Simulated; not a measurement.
# CaMg: a single-point run

The task is a single-point run on CaMg. The structure is shown as the input types it.

Method: density functional or hybrid calculation with the settings of its input, plane waves (as first typed).

2 further runs of the same task are left out: 1 for a known fault of the program, 1 that didn't finish.

### Step 1. The system as given

The structure is orthorhombic, space group Amm2 (No. 38). Conventional cell: a = 5.535 Å, b = 5.515 Å, c = 12.351 Å, α = 90.00°, β = 90.00°, γ = 90.00°. Ca (site symmetry mm2) has 7 Mg at 3.38 to 3.72 Å and 2 Ca at 3.70 Å as nearest neighbours. Ca (site symmetry mm2) is surrounded by 8 Mg at 3.24 to 3.91 Å and 5 Ca at 3.62 to 3.84 Å. Ca (site symmetry mm2) is surrounded by 6 Mg at 3.44 to 3.65 Å and 7 Ca at 3.62 to 3.91 Å. Mg (site symmetry mm2) has 2 Mg at 3.21 Å and 6 Ca at 3.24 to 3.51 Å as nearest neighbours. Around Mg (site symmetry mm2) lie 4 Mg at 3.21 to 3.27 Å and 5 Ca at 3.65 to 3.72 Å. Mg (site symmetry mm2) has 2 Mg at 3.27 Å and 6 Ca at 3.28 to 3.44 Å as nearest neighbours.

The input asks for a charge of -0.05 e on the cell.

Structure file:

```cif
data_structure
_symmetry_space_group_name_H-M 'P 1'
_symmetry_Int_Tables_number 1
_cell_length_a 5.5347
_cell_length_b 6.7633
_cell_length_c 6.7633
_cell_angle_alpha 48.122
_cell_angle_beta 90.000
_cell_angle_gamma 90.000
_cell_volume 188.50
loop_
_atom_site_label
_atom_site_type_symbol
_atom_site_fract_x
_atom_site_fract_y
_atom_site_fract_z
_atom_site_occupancy
Ca1 Ca 0.00000 0.67971 0.67971 1
Ca2 Ca 0.50000 0.87866 0.87866 1
Ca3 Ca 0.50000 0.18916 0.18916 1
Mg1 Mg 0.00000 0.01499 0.01499 1
Mg2 Mg 0.00000 0.38184 0.38184 1
Mg3 Mg 0.50000 0.52230 0.52230 1
```

### Step 2. Input and run

input.yaml

```yaml
crystal:
  lattice:
    - [5.5346539977, 0.0, 0.0]
    - [0.0, 2.7574793223, 6.1756345613]
    - [0.0, -2.7574793223, 6.1756345613]
  atoms:
    - { symbol: Ca, position: [0.0, 0.6797139107, 0.6797139107] }
    - { symbol: Ca, position: [0.5, 0.8786608905, 0.8786608905] }
    - { symbol: Ca, position: [0.5, 0.1891647831, 0.1891647831] }
    - { symbol: Mg, position: [0.0, 0.0149856349, 0.0149856349] }
    - { symbol: Mg, position: [0.0, 0.3818417723, 0.3818417723] }
    - { symbol: Mg, position: [0.5, 0.5223000184, 0.5223000184] }
kpoints:
  mp_grid: { grid: [4, 4, 4] }
hamiltonian:
  xc: pbe
scf:
  occupations: { method: fermi_dirac, width: 0.02 }
  n_extra_bands: 5
  max_iter: 87
output:
  forces: true
  stress: true
  eigenvalues: true
total_charge: -0.05
```

Started as:

```bash
> dft run input.yaml --threads 4 --pin off --max-ram 4608MiB --backend cpu --events-out ev --progress --plain --runs-dir out
```

What happens when this is run?

This run ends as converged. Convergence says nothing about whether the input makes sense.

Look at the input: total_charge is -0.05. The net charge is not the one intended, so the run treats another number of electrons.

Run again and compare: delete total_charge (the default then holds).

Cost: of two timed runs behind this (inputs of 6 atoms), the shorter needed 9.2 s of wall time and the longer 9.4 s, on 4 threads of Intel Xeon at 2.5 GHz (Skylake/Cascade Lake). Among them: PBE single point, 9.4 s. The hosts were shared with other jobs. The program was a development build.
